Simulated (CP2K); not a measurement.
# BLYP-D3(BJ)/DZVP-MOLOPT-SR-GTH (core potential) run of C6H10O (cyclohexanone)

Aim: the energy change on altering one bond length of C6H10O (cyclohexanone) at BLYP-D3(BJ)/DZVP-MOLOPT-SR-GTH (core potential), from 2 runs. 

Program for the calculation: CP2K 2026.2.

## Step 1: The molecule

The species is C6H10O (17 atoms), meant as a singlet with charge 0. SMILES: `O=C1CCCCC1`. The shape is that of a PBE0-D4/def2-TZVP optimisation. This is one conformer, not always the lowest.

Some bond lengths: O1–C2 1.206 Å, C2–C3 1.510 Å, C3–C4 1.529 Å, C4–C5 1.521 Å, C5–C6 1.521 Å, C2–C7 1.510 Å, C6–C7 1.529 Å, C3–H8 1.091 Å, C3–H9 1.098 Å, C4–H10 1.093 Å, C4–H11 1.096 Å, C5–H12 1.094 Å, C5–H13 1.097 Å, C6–H14 1.093 Å, C6–H15 1.096 Å, C7–H16 1.091 Å. Some angles: O1–C2–C3 122.5°, O1–C2–C7 122.5°, C3–C2–C7 115.1°, C2–C3–C4 111.6°, C3–C4–C5 111.5°, C4–C5–C6 111.1°, C5–C6–C7 111.5°, C2–C7–C6 111.6°, C2–C3–H8 108.6°, C2–C3–H9 107.3°.

## Step 2: A single-point energy at BLYP-D3(BJ)/DZVP-MOLOPT-SR-GTH (core potential)

File molecule.xyz:

```xyz
17

O     -0.707050    -1.990720     1.679970
C     -0.276090    -1.006960     1.130500
C      1.071500    -0.983390     0.450670
C      0.978940    -0.413050    -0.965140
C      0.278700     0.937220    -0.977400
C     -1.107560     0.839550    -0.358990
C     -1.047750     0.288870     1.066330
H      1.486080    -1.992120     0.464880
H      1.728570    -0.341250     1.052020
H      1.980680    -0.333630    -1.395730
H      0.422850    -1.114500    -1.597710
H      0.207870     1.314750    -2.001370
H      0.878510     1.664790    -0.416230
H     -1.599670     1.815780    -0.355610
H     -1.731180     0.178640    -0.971940
H     -2.039630     0.124490     1.489130
H     -0.524770     1.011520     1.706640
```

File molecule.inp:

```
&GLOBAL
 PROJECT molecule
 RUN_TYPE ENERGY
 PRINT_LEVEL MEDIUM
&END

&FORCE_EVAL
 METHOD QUICKSTEP
 &DFT
  BASIS_SET_FILE_NAME BASIS_MOLOPT
  POTENTIAL_FILE_NAME GTH_POTENTIALS
  ! Quickstep
  &QS
   METHOD GPW
   EPS_DEFAULT 1.0E-10
  &END
  ! real-space grids
  &MGRID
   CUTOFF 400
   REL_CUTOFF 50
   NGRIDS 4
  &END
  &POISSON
   PERIODIC NONE
   POISSON_SOLVER MULTIPOLE
  &END
  ! SCF settings
  &SCF
   SCF_GUESS ATOMIC
   EPS_SCF 1.0E-06
   MAX_SCF 150
   ADDED_MOS 10
   &DIAGONALIZATION
    ALGORITHM STANDARD
   &END
   &MIXING
    METHOD BROYDEN_MIXING
    ALPHA 0.3
    NBUFFER 8
   &END
  &END
  ! exchange and correlation
  &XC
   &XC_FUNCTIONAL BLYP
   &END
   &VDW_POTENTIAL
    POTENTIAL_TYPE PAIR_POTENTIAL
    &PAIR_POTENTIAL
     TYPE DFTD3(BJ)
     PARAMETER_FILE_NAME dftd3.dat
     REFERENCE_FUNCTIONAL BLYP
     R_CUTOFF 15
    &END
   &END
  &END
  ! extra output
  &PRINT
   &MOMENTS
    PERIODIC F
    REFERENCE COM
    MAX_MOMENT 1
   &END
   &MO ON
    ENERGIES T
    OCCUPATION_NUMBERS T
    NDIGITS 6
    &EACH
     QS_SCF 0
    &END
    ADD_LAST NUMERIC
   &END
   &HIRSHFELD OFF
   &END
  &END
 &END
 ! atoms, cell and kinds
 &SUBSYS
  ! box in angstrom
  &CELL
   ABC 11 10.8 10.7
   PERIODIC NONE
  &END
  &TOPOLOGY
   COORD_FILE_NAME molecule.xyz
   COORD_FILE_FORMAT XYZ
   &CENTER_COORDINATES
   &END
  &END
  &KIND O
   BASIS_SET DZVP-MOLOPT-SR-GTH-q6
   POTENTIAL GTH-BLYP-q6
  &END
  &KIND C
   BASIS_SET DZVP-MOLOPT-SR-GTH-q4
   POTENTIAL GTH-BLYP-q4
  &END
  &KIND H
   BASIS_SET DZVP-MOLOPT-SR-GTH-q1
   POTENTIAL GTH-BLYP-q1
  &END
 &END
&END
```

On the command line:

```console
$ OMP_NUM_THREADS=1 cp2k.psmp molecule.inp > molecule.out
```

What it wrote:

```text
CP2K| version string:                                       CP2K version 2026.2
 CP2K| Input file name                                              molecule.inp

 GLOBAL| Basis set file name                                        BASIS_MOLOPT
 GLOBAL| Potential file name                                      GTH_POTENTIALS
 GLOBAL| Coordinate file name                                       molecule.xyz
 GLOBAL| Method name                                                        CP2K
 GLOBAL| Project name                                                   molecule
 GLOBAL| Run type                                                         ENERGY
 GLOBAL| FFT library                                                       FFTW3
 GLOBAL| Diagonalization library                                       ScaLAPACK
 GLOBAL| Global print level                                               MEDIUM
 GLOBAL| Total number of message passing processes                             1
 GLOBAL| Number of threads for this process                                    1
 GLOBAL| CPU model name                     Intel(R) Xeon(R) Processor @ 2.70GHz

 CELL| Volume [angstrom^3]:                                          1271.160000
 CELL| Vector a [angstrom]:      11.000     0.000     0.000   |a| =    11.000000
 CELL| Vector b [angstrom]:       0.000    10.800     0.000   |b| =    10.800000
 CELL| Vector c [angstrom]:       0.000     0.000    10.700   |c| =    10.700000
 CELL| Angle (b,c), alpha [degree]:                                    90.000000
 CELL| Angle (a,c), beta  [degree]:                                    90.000000
 CELL| Angle (a,b), gamma [degree]:                                    90.000000
 CELL| Numerically orthorhombic:                                             YES
 CELL| Periodicity                                                          NONE

 GENERATE|  Preliminary Number of Bonds generated:                             0
 GENERATE|  Achieved consistency in connectivity generation.

 PW_GRID| Information for grid number                                          1
 PW_GRID| Cutoff [a.u.]                                                     26.3
 PW_GRID| spherical cutoff:                                                   NO
 PW_GRID|   Bounds   1              0      49                Points:          50
 PW_GRID|   Bounds   2              0      49                Points:          50
 PW_GRID|   Bounds   3              0      49                Points:          50
 PW_GRID| Volume element (a.u.^3)  0.6863E-01     Volume (a.u.^3)      8578.2130
 PW_GRID| Grid span                                                    HALFSPACE

 DFT| Spin restricted Kohn-Sham (RKS) calculation                            RKS
 DFT| Multiplicity                                                             1
 DFT| Number of spin states                                                    1
 DFT| Charge                                                                   0
 DFT| Self-interaction correction (SIC)                                       NO
 DFT| Cutoffs: density                                              1.000000E-10
 DFT|          gradient                                             1.000000E-10
 DFT|          tau                                                  1.000000E-10
 DFT|          cutoff_smoothing_range                               0.000000E+00
 DFT| XC density smoothing                                                  NONE
 DFT| XC derivatives                                                          PW

 FUNCTIONAL| BECKE88:
 FUNCTIONAL| LYP:

 vdW POTENTIAL|                                                   Pair Potential
 vdW POTENTIAL|          DFT-D3 (Version 3.1)
 vdW POTENTIAL|          Potential Form: S. Grimme et al, JCP 132: 154104 (2010)
 vdW POTENTIAL|          BJ Damping: S. Grimme et al, JCC 32: 1456 (2011)
 vdW POTENTIAL|          Cutoff Radius [Bohr]:                             28.35
 vdW POTENTIAL|          s6 Scaling Factor:                               1.0000
 vdW POTENTIAL|          a1 Damping Factor:                               0.4298
 vdW POTENTIAL|          s8 Scaling Factor:                               2.6996
 vdW POTENTIAL|          a2 Damping Factor:                               4.2359
 vdW POTENTIAL|          Cutoff for CN calculation:                   0.1000E-05

 QS| Method:                                                                 GPW
 QS| Density plane wave grid type                        NON-SPHERICAL FULLSPACE
 QS| Number of grid levels:                                                    4
 QS| Density cutoff [a.u.]:                                                200.0
 QS| Multi grid cutoff [a.u.]: 1) grid level                               200.0
 QS|                           2) grid level                                66.7
 QS|                           3) grid level                                22.2
 QS|                           4) grid level                                 7.4
 QS| Grid level progression factor:                                          3.0
 QS| Relative density cutoff [a.u.]:                                        25.0
 QS| Interaction thresholds: eps_pgf_orb:                                1.0E-05
 QS|                         eps_filter_matrix:                          0.0E+00
 QS|                         eps_core_charge:                            1.0E-12
 QS|                         eps_rho_gspace:                             1.0E-10
 QS|                         eps_rho_rspace:                             1.0E-10
 QS|                         eps_gvg_rspace:                             1.0E-05
[... 141 lines left out ...]
  Step     Update method      Time    Convergence         Total energy    Change
[... 1 line left out ...]
  Decoupling Energy:                                               0.0000027023
[... 1 line left out ...]
  Decoupling Energy:                                               0.0000115760
[... 1 line left out ...]
  Decoupling Energy:                                               0.0000505858
[... 1 line left out ...]
  Decoupling Energy:                                               0.0001318794
[... 1 line left out ...]
  Decoupling Energy:                                               0.0002030711
[... 1 line left out ...]
  Decoupling Energy:                                               0.0002315758
[... 1 line left out ...]
  Decoupling Energy:                                               0.0002724159
[... 1 line left out ...]
  Decoupling Energy:                                               0.0003053803
[... 1 line left out ...]
  Decoupling Energy:                                               0.0003349922
[... 1 line left out ...]
  Decoupling Energy:                                               0.0003408860
[... 1 line left out ...]
  Decoupling Energy:                                               0.0003420262
[... 1 line left out ...]
  Decoupling Energy:                                               0.0003412051
[... 1 line left out ...]
  Decoupling Energy:                                               0.0003407417
[... 1 line left out ...]
  Decoupling Energy:                                               0.0003403491
[... 1 line left out ...]
  Decoupling Energy:                                               0.0003402920
[... 1 line left out ...]
  Decoupling Energy:                                               0.0003402559
[... 1 line left out ...]
  Decoupling Energy:                                               0.0003402900
[... 1 line left out ...]
  Decoupling Energy:                                               0.0003402949
[... 1 line left out ...]
  Decoupling Energy:                                               0.0003402929
[... 1 line left out ...]
  Decoupling Energy:                                               0.0003402892
[... 1 line left out ...]
  Decoupling Energy:                                               0.0003402704
[... 1 line left out ...]
  Decoupling Energy:                                               0.0003402587
[... 1 line left out ...]
  Decoupling Energy:                                               0.0003402584
[... 1 line left out ...]
  Decoupling Energy:                                               0.0003402598
[... 2 lines left out ...]
  *** SCF run converged in    24 steps ***

  Electronic density on regular grids:        -39.9999999998        0.0000000002
  Core density on regular grids:               39.9999999971       -0.0000000029
  Total charge density on r-space grids:       -0.0000000027
  Total charge density g-space grids:          -0.0000000027

  Overlap energy of the core charge distribution:               0.00000322488035
  Self energy of the core charge distribution:               -135.93034223166660
  Core Hamiltonian energy:                                     42.44504536318402
  Hartree energy:                                              55.04663582790326
  Exchange-correlation energy:                                -17.49608902427918
  Dispersion energy:                                           -0.03206684304048

  Total energy:                                               -55.96681368301864

 MO| EIGENVALUES AND OCCUPATION NUMBERS
 MO|
 MO|  Index      Eigenvalue [a.u.]        Eigenvalue [eV]             Occupation
 MO|      1              -0.942298             -25.641243               2.000000
 MO|      2              -0.753706             -20.509374               2.000000
 MO|      3              -0.679663             -18.494570               2.000000
[... 26 lines of this table left out ...]
 MO|     30               0.178374               4.853798               0.000000
 MO| Sum:                                                              40.000000
 MO| E(Fermi):           -0.189495 a.u.         -5.156424 eV
 MO| Band gap:            0.150582 a.u.          4.097546 eV

 !-----------------------------------------------------------------------------!
                     Mulliken Population Analysis

 #  Atom  Element  Kind  Atomic population                           Net charge
       1     O        1          6.294153                             -0.294153
       2     C        2          3.712462                              0.287538
       3     C        2          4.171455                             -0.171455
[... 13 lines of this table left out ...]
      17     H        3          0.922739                              0.077261
 # Total charge                             40.000000                 -0.000000

 !-----------------------------------------------------------------------------!

 ELECTRIC/MAGNETIC MOMENTS
  Reference Point [Bohr]             10.22343341      9.72494444     10.94674722
  Charges
    Electronic=    -40.00000000    Core=    40.00000000    Total=     0.00000000
  Dipoles are based on the traditional operator.
  Dipole moment [Debye]
    X=  0.1042861E+01 Y=  0.2537517E+01 Z= -0.1657878E+01  Total=      3.2054815

 ENERGY| Total FORCE_EVAL ( QS ) energy [hartree]            -55.966813683018636

 MEMORY| Estimated peak process memory [MiB]                                1829

 -------------------------------------------------------------------------------
 ----                             MULTIGRID INFO                            ----
 -------------------------------------------------------------------------------
 count for grid        1:          11496          cutoff [a.u.]          200.00
 count for grid        2:           5065          cutoff [a.u.]           66.67
 count for grid        3:           2921          cutoff [a.u.]           22.22
 count for grid        4:            792          cutoff [a.u.]            7.41
 total gridlevel count  :          20274

 -------------------------------------------------------------------------------
 -                                                                             -
 -                                T I M I N G                                  -
 -                                                                             -
 -------------------------------------------------------------------------------
 SUBROUTINE                       CALLS  ASD         SELF TIME        TOTAL TIME
                                MAXIMUM       AVERAGE  MAXIMUM  AVERAGE  MAXIMUM
 CP2K                                 1  1.0    0.075    0.075  105.053  105.053
 qs_energies                          1  2.0    0.000    0.000  103.765  103.765
 scf_env_do_scf                       1  3.0    0.000    0.000  101.556  101.556
 scf_env_do_scf_inner_loop           24  4.0    0.004    0.004  101.556  101.556
 qs_ks_update_qs_env                 24  5.0    0.001    0.001   66.767   66.767
 rebuild_ks_matrix                   24  6.0    0.000    0.000   66.761   66.761
 qs_ks_build_kohn_sham_matrix        24  7.0    0.008    0.008   66.761   66.761
 fft_wrap_pw1pw2                    437 10.1    0.017    0.017   58.485   58.485
 fft_wrap_pw1pw2_200                290 11.4    3.726    3.726   57.211   57.211
 qs_vxc_create                       24  8.0    0.001    0.001   46.068   46.068
 xc_vxc_pw_create                    24  9.0    0.668    0.668   46.067   46.067
 xc_pw_derive                       144 11.0    0.005    0.005   33.776   33.776
 fft3d_s                            438 12.1   27.698   27.698   27.721   27.721
 xc_pw_divergence                    24 10.0    0.003    0.003   24.111   24.111
 xc_rho_set_and_dset_create          24 10.0    1.720    1.720   20.807   20.807
 -------------------------------------------------------------------------------

 -------------------------------------------------------------------------------
```

Run time: 1.8 min. Hardware: 1 thread of Intel Xeon at 2.70GHz, shared host; peak memory 1.8 GiB.

(Part 1 of 2 ends here.)
